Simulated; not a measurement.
# A two-dimensional sheet of ZnO of the honeycomb type: a line through an energy map

One line of a two-coordinate grid on a two-dimensional sheet of ZnO of the honeycomb type (2 atoms in the cell): buckling: height of Zn1 above O2 is varied, at lattice constant a of the sheet (both vectors scaled alike) = 3.199 Å.

Program: an electronic-structure code. Level of theory: DFT PBE, scalar-relativistic, plane waves, PAW. These are calculated values, not measurements.

29 further runs of the same task are left out: 29 set aside as unsound or not needed.

### 1 Starting point

The structure is hexagonal, space group P-6m2 (No. 187). The conventional cell has a = 3.199 Å, b = 3.199 Å, c = 28.000 Å, α = 90.00°, β = 90.00°, γ = 120.00°. Zn (site symmetry -6m2) is surrounded by 3 O at 1.85 Å. O (site symmetry -6m2) is surrounded by 3 Zn at 1.85 Å.

As a file:

```xyz
2
Lattice="3.1990 0.0000 0.0000 -1.5995 2.7704 0.0000 0.0000 0.0000 28.0000" Properties=species:S:1:pos:R:3 pbc="T T T"
Zn    0.0000    1.8469   14.0000
O     1.5995    0.9235   14.0000
```

This is the geometry of the first run shown, built on a cell relaxed beforehand with the same method.

### 2 Plan of the line

Atoms count from 1 in the order of the input.

The lattice constant and the buckling of a sheet are varied, nothing relaxed.

The axes are (1) lattice constant a of the sheet (both vectors scaled alike): 8 values from 3.114 to 3.409 Å; (2) buckling: height of Zn1 above O2: 8 values from 0.000 to 1.000 Å.

Nothing else is relaxed. Points are written as (first, second).

### 3 Point (3.199 Å, 0.000 Å)

Along c the cell is not periodic, so the sheet has no images above or below.

The input, input.yaml:

```yaml
crystal:
  lattice:
    - [3.199, 0.0, 0.0]
    - [-1.5995, 2.7704152667, 0.0]
    - [0.0, 0.0, 28.0]
  atoms:
    - { symbol: Zn, position: [0.3333333333, 0.6666666667, 0.5] }
    - { symbol: O, position: [0.6666666667, 0.3333333333, 0.5] }
  periodic: [true, true, false]
basis:
  ecutwfc: 420
kpoints:
  mp_grid: { grid: [9, 9, 1] }
hamiltonian:
  xc: pbe
  pseudopotentials: { kind: paw, paw: { folder: soft_1 } }
scf:
  occupations: { method: gaussian, width: 0.02 }
output:
  forces: true
  stress: true
  eigenvalues: true
```

Run with:

```console
$ dft run input.yaml --threads 1 --pin off --max-ram 3072MiB --backend cpu --events-out ev --progress --plain --runs-dir out
```

The program printed, cut to the lines that bear on the results:

```text
Warning: RAYON_NUM_THREADS=1 ignored (pool sized by the plan → 1); use --threads N
[...]
Pseudopotentials: kind: paw
Pseudopotential: Zn, paw, valence charge 12, recommended cutoff 420 eV (normal), <dir>
Pseudopotential: O, paw, valence charge 6, recommended cutoff 420 eV (normal), <dir>
Functional definition: PBE
[...]
Crystal: 2 atoms, lattice volume = 248.152 Å³
Basis set: ecut = 420 eV, 4917 PW (Γ), exchange–correlation on 48×48×384 points (8 copies of the dense FFT grid, shifted against one another)
Bands: 13, of which v1, the nominal top of the filled ones, is band 9 counted from 1 (8 counted from 0)
Symmetry: 12 space group operations
Space group: P-6m2 (ITA 187), of the structure as read, at distance tolerance 6.3e-5 Å
k-points: 12 of 81 (time reversal used)
[...]
SCF iter   1: F=—  HF=-3888.470871 eV  |F-HF|=—  |Δ(HF+E_count)|=         —  Δρ=5.20e-2  dr2=7.50e0  ethr=3.10e-3  ⟨swp⟩=8.8  Hψ=1299  notcnv=0
[...]
SCF iter  10: F=-3886.353375 eV  HF=-3886.353375 eV  |F-HF|=1.98e-10  |Δ(HF+E_count)|=  3.27e-11  Δρ=3.83e-7  dr2=2.74e-10  ethr=2.32e-11  ⟨swp⟩=2.5  Hψ=605  notcnv=0
[...]
SCF converged after 10 iterations
Free energy (F): -3886.353375 eV
[...]
E sigma→0 (E₀):  -3886.353375 eV
Fermi energy:    -4.067012 eV
[...]
--- Forces (eV/Å), atoms counted from 1 ---
  atom   1  Zn     0.00000000    -0.00000000     0.00000000
  atom   2  O      0.00000000     0.00000000     0.00000000
[...]
--- 2D stress c σ (N/m, compression-positive) ---
        4.064697       0.000000       0.000000
        0.000000       4.064697       0.000000
        0.000000       0.000000       0.000000
  P = ½ c Tr σ = 4.0647 N/m
--- Band table (eV; the first three rows and the last of 12) ---
  k-point 0: bands = ["-22.9770", "-11.5019", "-11.5019", "-9.8690", "-9.8252", "-9.8252", "-7.9496", "-4.8875", "-4.8875", "-3.2467", "-0.7136 (-0.7137°)", "-0.0058", "0.3180"]
[...]
  ° read free of the cell's end (the report's vacuum.weakly_bound_levels)
```

Wall time 5.6 s (1 thread of Intel Xeon Platinum 8259CL at 2.50GHz (Skylake/Cascade Lake), shared host); peak memory 0.45 GiB.

This gives gap on the mesh 1.64 eV; ionisation potential 4.89 eV; electron affinity 3.25 eV.

### 4 Grid point (3.199 Å, 0.143 Å)

input.yaml: that of step 3 with these lines changed.

```diff
@@ -6,4 +6,4 @@
   atoms:
-    - { symbol: Zn, position: [0.3333333333, 0.6666666667, 0.5] }
-    - { symbol: O, position: [0.6666666667, 0.3333333333, 0.5] }
+    - { symbol: Zn, position: [0.3333333333, 0.6666666667, 0.5025535714] }
+    - { symbol: O, position: [0.6666666667, 0.3333333333, 0.4974464286] }
   periodic: [true, true, false]
```

Run with:

```console
$ dft run input.yaml --threads 1 --pin off --max-ram 3072MiB --backend cpu --events-out ev --progress --plain --runs-dir out
```

The program printed, cut to the lines that bear on the results:

```text
[...]
SCF converged after 10 iterations
Free energy (F): -3886.331864 eV
[...]
E sigma→0 (E₀):  -3886.331864 eV
Fermi energy:    -4.137668 eV
[...]
--- Forces (eV/Å), atoms counted from 1 ---
  atom   1  Zn     0.00000000    -0.00000000    -0.30806673
  atom   2  O      0.00000000     0.00000000     0.30808989
[...]
--- 2D stress c σ (N/m, compression-positive) ---
        3.740505       0.000000       0.000000
        0.000000       3.740505       0.000000
        0.000000       0.000000       0.000000
  P = ½ c Tr σ = 3.7405 N/m
--- Band table (eV; the first three rows and the last of 12) ---
  k-point 0: bands = ["-22.9670", "-11.4923", "-11.4923", "-9.9573", "-9.8654", "-9.8654", "-7.9528", "-4.9382", "-4.9382", "-3.3373", "-0.8271 (-0.8282°)", "-0.1575", "0.3056"]
[...]
  ° read free of the cell's end (the report's vacuum.weakly_bound_levels)
```

Run time: 5.2 s. Hardware: 1 thread of Intel Xeon Platinum 8259CL at 2.50GHz (Skylake/Cascade Lake), shared host; peak memory 0.45 GiB.

This gives gap on the mesh 1.60 eV; ionisation potential 4.49 eV (top face), 5.39 eV (bottom face); electron affinity 2.89 eV (top face), 3.79 eV (bottom face).

### 5 The run at (3.199 Å, 0.286 Å)

input.yaml: that of step 4 with these lines changed.

```diff
@@ -6,4 +6,4 @@
   atoms:
-    - { symbol: Zn, position: [0.3333333333, 0.6666666667, 0.5025535714] }
-    - { symbol: O, position: [0.6666666667, 0.3333333333, 0.4974464286] }
+    - { symbol: Zn, position: [0.3333333333, 0.6666666667, 0.5051071429] }
+    - { symbol: O, position: [0.6666666667, 0.3333333333, 0.4948928571] }
   periodic: [true, true, false]
```

Run with:

```console
$ dft run input.yaml --threads 1 --pin off --max-ram 3072MiB --backend cpu --events-out ev --progress --plain --runs-dir out
```

The program printed, cut to the lines that bear on the results:

```text
[...]
SCF converged after 10 iterations
Free energy (F): -3886.261454 eV
[...]
E sigma→0 (E₀):  -3886.261454 eV
Fermi energy:    -4.327275 eV
[...]
--- Forces (eV/Å), atoms counted from 1 ---
  atom   1  Zn     0.00000000    -0.00000000    -0.69487530
  atom   2  O      0.00000000     0.00000000     0.69498452
[...]
--- 2D stress c σ (N/m, compression-positive) ---
        2.841225       0.000000       0.000000
        0.000000       2.841225       0.000000
        0.000000       0.000000       0.000000
  P = ½ c Tr σ = 2.8412 N/m
--- Band table (eV; the first three rows and the last of 12) ---
  k-point 0: bands = ["-22.9323", "-11.4630", "-11.4630", "-10.1824", "-9.9774", "-9.9774", "-7.9903", "-5.0769", "-5.0769", "-3.5778", "-1.1020 (-1.1071°)", "-0.4711", "0.2680"]
[...]
  ° read free of the cell's end (the report's vacuum.weakly_bound_levels)
```

Run time: 5.4 s. Hardware: 1 thread of Intel Xeon Platinum 8259CL at 2.50GHz (Skylake/Cascade Lake), shared host; peak memory 0.45 GiB.

From the log: gap on the mesh 1.50 eV; ionisation potential 4.19 eV (top face), 5.96 eV (bottom face); electron affinity 2.69 eV (top face), 4.46 eV (bottom face).

### 6 Grid point (3.199 Å, 0.429 Å)

input.yaml: that of step 5 with these lines changed.

```diff
@@ -6,4 +6,4 @@
   atoms:
-    - { symbol: Zn, position: [0.3333333333, 0.6666666667, 0.5051071429] }
-    - { symbol: O, position: [0.6666666667, 0.3333333333, 0.4948928571] }
+    - { symbol: Zn, position: [0.3333333333, 0.6666666667, 0.5076607143] }
+    - { symbol: O, position: [0.6666666667, 0.3333333333, 0.4923392857] }
   periodic: [true, true, false]
```

Run with:

```console
$ dft run input.yaml --threads 1 --pin off --max-ram 3072MiB --backend cpu --events-out ev --progress --plain --runs-dir out
```

The program printed:

```text
Warning: RAYON_NUM_THREADS=1 ignored (pool sized by the plan → 1); use --threads N
Engine: dft, x86_64-unknown-linux-gnu
[... 4 set-up lines as earlier in the session ...]
  parameter kappa = 0.804
  parameter beta = 0.06672455060314922
  exchange = pbe_x(kappa = kappa, mu = beta*pi^2/3)
  correlation = pbe_c(beta = beta)
Crystal: 2 atoms, lattice volume = 248.152 Å³
Basis set: ecut = 420 eV, 4917 PW (Γ), exchange–correlation on 48×48×384 points (8 copies of the dense FFT grid, shifted against one another)
Bands: 13, of which v1, the nominal top of the filled ones, is band 9 counted from 1 (8 counted from 0)
Symmetry: 6 space group operations
Space group: P3m1 (ITA 156), of the structure as read, at distance tolerance 6.3e-5 Å
k-points: 12 of 81 (time reversal used)
Non-local potential: Zn, projectors of the file, l = 0: 2, l = 1: 2, l = 2: 3, l = 3: 1
Non-local potential: O, projectors of the file, l = 0: 2, l = 1: 2, l = 2: 1
PAW form: soft (Blöchl's): semilocal exchange-correlation on the pseudo side does not see the compensation charge
PAW one-centre angular grid: Zn, 590 points (default); XC on 64 Gauss nodes
PAW one-centre angular grid: O, 110 points (default); XC on 64 Gauss nodes
Initial density: superposition of atomic densities (neutral atoms: chi_scale 0, normalization atom)
Initial wavefunctions: pseudopotential atomic-orbital guess
Functional: x = pbe(κ = 0.804, μ = 0.2195149727645171), c = pbe(β = 0.06672455060314922)
SCF iter   1: F=—  HF=-3888.348738 eV  |F-HF|=—  |Δ(HF+E_count)|=         —  Δρ=5.18e-2  dr2=8.71e0  ethr=3.10e-3  ⟨swp⟩=9.1  Hψ=1336  notcnv=0
preconditioner: auto → none  [insulator: Δε(μ)=2.763 eV  Ē_g=13.047 eV  σ=0.020 eV  W_gap=1.00  n_scr=14 (ndim 8)  ℏωp=10.0 eV  f_vac=0.833  D(μ)=0.00/eV (n_scr^D=0)  ε∞_Penn≈1.6]
SCF iter   2: F=—  HF=-3888.245376 eV  |F-HF|=—  |Δ(HF+E_count)|=   1.03e-1  Δρ=6.49e-2  dr2=1.35e1  ethr=3.10e-3  ⟨swp⟩=5.1  Hψ=584  notcnv=0  defer=1
preconditioner: auto → LDOS  [metal: Δε(μ)=0.001 eV  Ē_g=10.109 eV  σ=0.020 eV  W_gap=0.01  n_scr=14 (ndim 8)  ℏωp=10.0 eV  f_vac=0.846  D(μ)=1.39/eV (n_scr^D=8)  β→1.0]
SCF iter   3: F=—  HF=-3886.155175 eV  |F-HF|=—  |Δ(HF+E_count)|=    2.09e0  Δρ=9.42e-3  dr2=1.01e-1  ethr=3.10e-3  ⟨swp⟩=4.1  Hψ=506  notcnv=0
SCF iter   4: F=—  HF=-3886.130106 eV  |F-HF|=—  |Δ(HF+E_count)|=   2.51e-2  Δρ=2.11e-3  dr2=1.36e-2  ethr=5.61e-4  ⟨swp⟩=4.2  Hψ=484  notcnv=0
SCF iter   5: F=—  HF=-3886.130241 eV  |F-HF|=—  |Δ(HF+E_count)|=   1.35e-4  Δρ=1.68e-3  dr2=1.32e-2  ethr=7.58e-5  ⟨swp⟩=4.0  Hψ=377  notcnv=0
SCF iter   6: F=—  HF=-3886.128097 eV  |F-HF|=—  |Δ(HF+E_count)|=   2.14e-3  Δρ=7.41e-4  dr2=4.51e-3  ethr=7.33e-5  ⟨swp⟩=3.2  Hψ=371  notcnv=0
SCF iter   7: F=—  HF=-3886.127233 eV  |F-HF|=—  |Δ(HF+E_count)|=   8.64e-4  Δρ=2.63e-4  dr2=5.53e-4  ethr=2.51e-5  ⟨swp⟩=3.5  Hψ=268  notcnv=0
SCF iter   8: F=—  HF=-3886.127244 eV  |F-HF|=—  |Δ(HF+E_count)|=   1.17e-5  Δρ=1.32e-4  dr2=1.57e-4  ethr=3.07e-6  ⟨swp⟩=5.2  Hψ=405  notcnv=0
SCF iter   9: F=—  HF=-3886.127218 eV  |F-HF|=—  |Δ(HF+E_count)|=   2.65e-5  Δρ=7.21e-5  dr2=4.88e-5  ethr=8.73e-7  ⟨swp⟩=1.3  Hψ=194  notcnv=0
SCF iter  10: F=—  HF=-3886.127223 eV  |F-HF|=—  |Δ(HF+E_count)|=   4.83e-6  Δρ=1.08e-5  dr2=1.08e-6  ethr=2.71e-7  ⟨swp⟩=2.5  Hψ=245  notcnv=0
SCF iter  11: F=-3886.127223 eV  HF=-3886.127223 eV  |F-HF|=1.03e-8  |Δ(HF+E_count)|=   1.86e-7  Δρ=2.29e-6  dr2=1.55e-8  ethr=5.56e-10  ⟨swp⟩=11.0  Hψ=1420  notcnv=0
SCF 1 converged in 11 iterations: F = -3886.127223 eV  dr2 = 1.55e-8
SCF converged after 11 iterations
Free energy (F): -3886.127223 eV
Harris-Foulkes:  -3886.127223 eV  (|F-HF|=1.03e-8)
Internal energy: -3886.127223 eV  (E = F + TS)
E sigma→0 (E₀):  -3886.127223 eV
Fermi energy:    -4.587758 eV
--- Per-component energies (eV) ---
  E_band       = -194.214844
  E_kinetic    = 313.669344
  E_local      = -23561.266606  (includes V_loc(G=0)·N_el)
  E_nonlocal   = 875.665141
  E_hartree    = 11391.431419
  E_xc         = -148.558626
  E_vxc        = -140.342565  (∫ρ·V_xc dr)
  E_paw        = -2061.432555  (= ΣΔE_a)
  E_vpaw       = -464.803865  (= ΣTr[D̂ρ^β])
  E_aug_tail   = 0.000540  (compensation charges beyond the density's cutoff)
  E_ewald      = 9304.364120
  E_smearing   = -0.000000  (= −TS)
  E_closure    = 0.000000  (closes the sum)
  Σ components = -3886.127223   (vs F -3886.127223, Δ=0.00e0)
--- Forces (eV/Å), atoms counted from 1 ---
  atom   1  Zn    -0.00000000    -0.00000000    -1.20397430
  atom   2  O      0.00000000    -0.00000000     1.20405473
  max |Σ_I F_I| component: 8.04e-5 eV/Å
--- 2D stress c σ (N/m, compression-positive) ---
        1.555483       0.000000       0.000000
        0.000000       1.555483       0.000000
        0.000000       0.000000       0.000000
  P = ½ c Tr σ = 1.5555 N/m
--- Band table (eV; the first three rows and the last of 12) ---
  k-point 0: bands = ["-22.8620", "-11.4166", "-11.4166", "-10.4686", "-10.1420", "-10.1420", "-8.1069", "-5.2689", "-5.2689", "-3.9068", "-1.4421 (-1.4521°)", "-0.8113", "0.0692"]
  k-point 1: bands = ["-22.8018", "-11.4462", "-11.3472", "-10.4637", "-10.1733", "-10.1435", "-7.9339", "-5.8430", "-5.4488", "-3.5093", "-1.1457 (-1.1618°)", "-0.5397", "0.3153"]
  k-point 2: bands = ["-22.6466", "-11.4745", "-11.1614", "-10.4843", "-10.1897", "-10.1396", "-7.6070", "-6.8103", "-5.9091", "-2.8125", "-0.3466 (-0.3785°)", "0.2446", "1.0030"]
  k-point 11: bands = ["-22.2615", "-10.8029", "-10.7656", "-10.5738", "-10.1207", "-9.5188", "-9.1567", "-8.5751", "-6.2774", "-0.0715", "2.3674", "3.4046", "4.2097"]
  ° read free of the cell's end (the report's vacuum.weakly_bound_levels)
```

It took 6 s on 1 thread of Intel Xeon Platinum 8259CL at 2.50GHz (Skylake/Cascade Lake), shared host; peak memory 0.46 GiB.

Read from this run: gap on the mesh 1.36 eV; ionisation potential 3.98 eV (top face), 6.56 eV (bottom face); electron affinity 2.62 eV (top face), 5.20 eV (bottom face).

### 7 Changing settings: xc pbesol

input.yaml: that of step 6 with these lines changed.

```diff
@@ -14,3 +14,3 @@
 hamiltonian:
-  xc: pbe
+  xc: pbesol
   pseudopotentials: { kind: paw, paw: { folder: soft_1 } }
@@ -20,3 +20,3 @@
   forces: true
+  eigenvalues: true
   stress: true
-  eigenvalues: true
```

Run with:

```console
$ dft run input.yaml --threads 1 --pin off --max-ram 3072MiB --backend cpu --events-out ev --progress --plain --runs-dir out
```

The program printed, cut to the lines that bear on the results:

```text
Warning: <dir> the record states the generating functional pbe (its physics header spells it `PBE`), which answers neither for hamiltonian.xc's functional nor for the pbesol family's — results may be inconsistent (PPs are generated against a specific XC)
[...]
Warning: RAYON_NUM_THREADS=1 ignored (pool sized by the plan → 1); use --threads N
[...]
[... 3 set-up lines as earlier in the session ...]
Functional definition: PBEsol
[...]
Crystal: 2 atoms, lattice volume = 248.152 Å³
Basis set: ecut = 420 eV, 4917 PW (Γ), exchange–correlation on 48×48×384 points (8 copies of the dense FFT grid, shifted against one another)
Bands: 13, of which v1, the nominal top of the filled ones, is band 9 counted from 1 (8 counted from 0)
[... 2 set-up lines as earlier in the session ...]
k-points: 12 of 81 (time reversal used)
[...]
SCF iter   1: F=—  HF=-3843.257093 eV  |F-HF|=—  |Δ(HF+E_count)|=         —  Δρ=4.82e-2  dr2=7.84e0  ethr=3.10e-3  ⟨swp⟩=9.5  Hψ=1403  notcnv=0
[...]
SCF iter  10: F=-3841.265988 eV  HF=-3841.265988 eV  |F-HF|=9.62e-9  |Δ(HF+E_count)|=   3.46e-7  Δρ=1.24e-6  dr2=1.30e-8  ethr=5.56e-10  ⟨swp⟩=8.4  Hψ=1246  notcnv=0
[...]
SCF converged after 10 iterations
Free energy (F): -3841.265988 eV
[...]
E sigma→0 (E₀):  -3841.265988 eV
Fermi energy:    -4.681043 eV
[...]
--- Forces (eV/Å), atoms counted from 1 ---
  atom   1  Zn     0.00000000    -0.00000000    -1.38323540
  atom   2  O      0.00000000    -0.00000000     1.38319635
[...]
--- 2D stress c σ (N/m, compression-positive) ---
       -0.343742       0.000000       0.000000
        0.000000      -0.343742       0.000000
        0.000000       0.000000       0.000000
  P = ½ c Tr σ = -0.3437 N/m
--- Band table (eV; the first three rows and the last of 12) ---
  k-point 0: bands = ["-22.8999", "-11.5495", "-11.5495", "-10.5782", "-10.2514", "-10.2514", "-8.2157", "-5.3731", "-5.3731", "-3.9892", "-1.4078 (-1.4191°)", "-0.7934", "0.0730"]
[...]
  ° read free of the cell's end (the report's vacuum.weakly_bound_levels)
```

It took 5.7 s on 1 thread of Intel Xeon Platinum 8259CL at 2.50GHz (Skylake/Cascade Lake), shared host; peak memory 0.42 GiB.

```tsv
run	ending	energy change	gap (eV)	force (eV/Å)	cycles	time
step 6	converged	-	1.36	1.20	11	6 s
variant	converged	not comparable	1.38	1.38	10	5.7 s
```

A change of functional puts the total energy on another scale; the gap on the mesh goes from 1.36 to 1.38 eV and the largest force goes from 1.20 to 1.38 eV/Å.

### 8 The run at (3.199 Å, 0.571 Å)

input.yaml: that of step 6 with these lines changed.

```diff
@@ -6,4 +6,4 @@
   atoms:
-    - { symbol: Zn, position: [0.3333333333, 0.6666666667, 0.5076607143] }
-    - { symbol: O, position: [0.6666666667, 0.3333333333, 0.4923392857] }
+    - { symbol: Zn, position: [0.3333333333, 0.6666666667, 0.5101964286] }
+    - { symbol: O, position: [0.6666666667, 0.3333333333, 0.4898035714] }
   periodic: [true, true, false]
```

Run with:

```console
$ dft run input.yaml --threads 1 --pin off --max-ram 3072MiB --backend cpu --events-out ev --progress --plain --runs-dir out
```

The program printed, cut to the lines that bear on the results:

```text
[...]
SCF converged after 10 iterations
Free energy (F): -3885.913232 eV
[...]
E sigma→0 (E₀):  -3885.913232 eV
Fermi energy:    -4.871580 eV
[...]
--- Forces (eV/Å), atoms counted from 1 ---
  atom   1  Zn     0.00000000    -0.00000000    -1.82697136
  atom   2  O      0.00000000    -0.00000000     1.82693982
[...]
--- 2D stress c σ (N/m, compression-positive) ---
        0.131823       0.000000       0.000000
        0.000000       0.131823       0.000000
        0.000000       0.000000       0.000000
  P = ½ c Tr σ = 0.1318 N/m
--- Band table (eV; the first three rows and the last of 12) ---
  k-point 0: bands = ["-22.7484", "-11.3662", "-11.3662", "-10.7563", "-10.3393", "-10.3393", "-8.3161", "-5.4666", "-5.4666", "-4.2768", "-1.7880 (-1.8009°)", "-1.1430", "-0.1914"]
[...]
  ° read free of the cell's end (the report's vacuum.weakly_bound_levels)
```

Wall time 6 s (1 thread of Intel Xeon Platinum 8259CL at 2.50GHz (Skylake/Cascade Lake), shared host); peak memory 0.43 GiB.

This gives gap on the mesh 1.19 eV; ionisation potential 3.81 eV (top face), 7.12 eV (bottom face); electron affinity 2.62 eV (top face), 5.93 eV (bottom face).

### 9 Point (3.199 Å, 0.714 Å)

input.yaml: that of step 8 with these lines changed.

```diff
@@ -6,4 +6,4 @@
   atoms:
-    - { symbol: Zn, position: [0.3333333333, 0.6666666667, 0.5101964286] }
-    - { symbol: O, position: [0.6666666667, 0.3333333333, 0.4898035714] }
+    - { symbol: Zn, position: [0.3333333333, 0.6666666667, 0.51275] }
+    - { symbol: O, position: [0.6666666667, 0.3333333333, 0.48725] }
   periodic: [true, true, false]
```

Run with:

```console
$ dft run input.yaml --threads 1 --pin off --max-ram 3072MiB --backend cpu --events-out ev --progress --plain --runs-dir out
```

The program printed:

```text
[... 39 lines left out ...]
SCF 1 converged in 14 iterations: F = -3885.602231 eV  dr2 = 6.42e-8
SCF converged after 14 iterations
Free energy (F): -3885.602231 eV
Harris-Foulkes:  -3885.602231 eV  (|F-HF|=5.91e-8)
Internal energy: -3885.602231 eV  (E = F + TS)
E sigma→0 (E₀):  -3885.602231 eV
Fermi energy:    -5.147156 eV
--- Per-component energies (eV) ---
  E_band       = -197.350291
  E_kinetic    = 310.723640
  E_local      = -23338.573076  (includes V_loc(G=0)·N_el)
  E_nonlocal   = 874.940525
  E_hartree    = 11279.236978
  E_xc         = -147.725361
  E_vxc        = -139.207500  (∫ρ·V_xc dr)
  E_paw        = -2060.598302  (= ΣΔE_a)
  E_vpaw       = -463.703512  (= ΣTr[D̂ρ^β])
  E_aug_tail   = 0.000530  (compensation charges beyond the density's cutoff)
  E_ewald      = 9196.392835
  E_smearing   = -0.000000  (= −TS)
  E_closure    = 0.000000  (closes the sum)
  Σ components = -3885.602231   (vs F -3885.602231, Δ=0.00e0)
--- Forces (eV/Å), atoms counted from 1 ---
  atom   1  Zn    -0.00000000    -0.00000000    -2.53018711
  atom   2  O     -0.00000000    -0.00000000     2.53015220
  max |Σ_I F_I| component: 3.49e-5 eV/Å
--- 2D stress c σ (N/m, compression-positive) ---
       -1.222280       0.000000       0.000000
        0.000000      -1.222280       0.000000
        0.000000       0.000000       0.000000
  P = ½ c Tr σ = -1.2223 N/m
--- Band table (eV; the first three rows and the last of 12) ---
  k-point 0: bands = ["-22.5877", "-11.3328", "-11.3328", "-11.0226", "-10.5592", "-10.5592", "-8.6028", "-5.6267", "-5.6267", "-4.6679", "-2.1106 (-2.1237°)", "-1.4420", "-0.4454"]
  k-point 1: bands = ["-22.5331", "-11.3609", "-11.2893", "-10.9784", "-10.5873", "-10.5564", "-8.4675", "-6.0896", "-5.7483", "-4.4381", "-1.8328 (-1.8507°)", "-1.1698", "-0.1475"]
  k-point 2: bands = ["-22.3925", "-11.3816", "-11.1841", "-10.8842", "-10.6338", "-10.5341", "-8.2334", "-6.8935", "-6.0610", "-3.9597", "-1.0736 (-1.0979°)", "-0.4053", "0.6660"]
  k-point 11: bands = ["-22.0443", "-11.1859", "-10.8005", "-10.7209", "-10.5232", "-10.1371", "-9.1921", "-8.1410", "-6.6437", "-1.4132", "0.9594", "1.9925", "4.2455"]
  ° read free of the cell's end (the report's vacuum.weakly_bound_levels)
```

It took 7.2 s on 1 thread of Intel Xeon Platinum 8259CL at 2.50GHz (Skylake/Cascade Lake), shared host; peak memory 0.46 GiB.

This gives gap on the mesh 0.96 eV; ionisation potential 3.65 eV (top face), 7.60 eV (bottom face); electron affinity 2.69 eV (top face), 6.64 eV (bottom face).

[end of part 1 of 2]
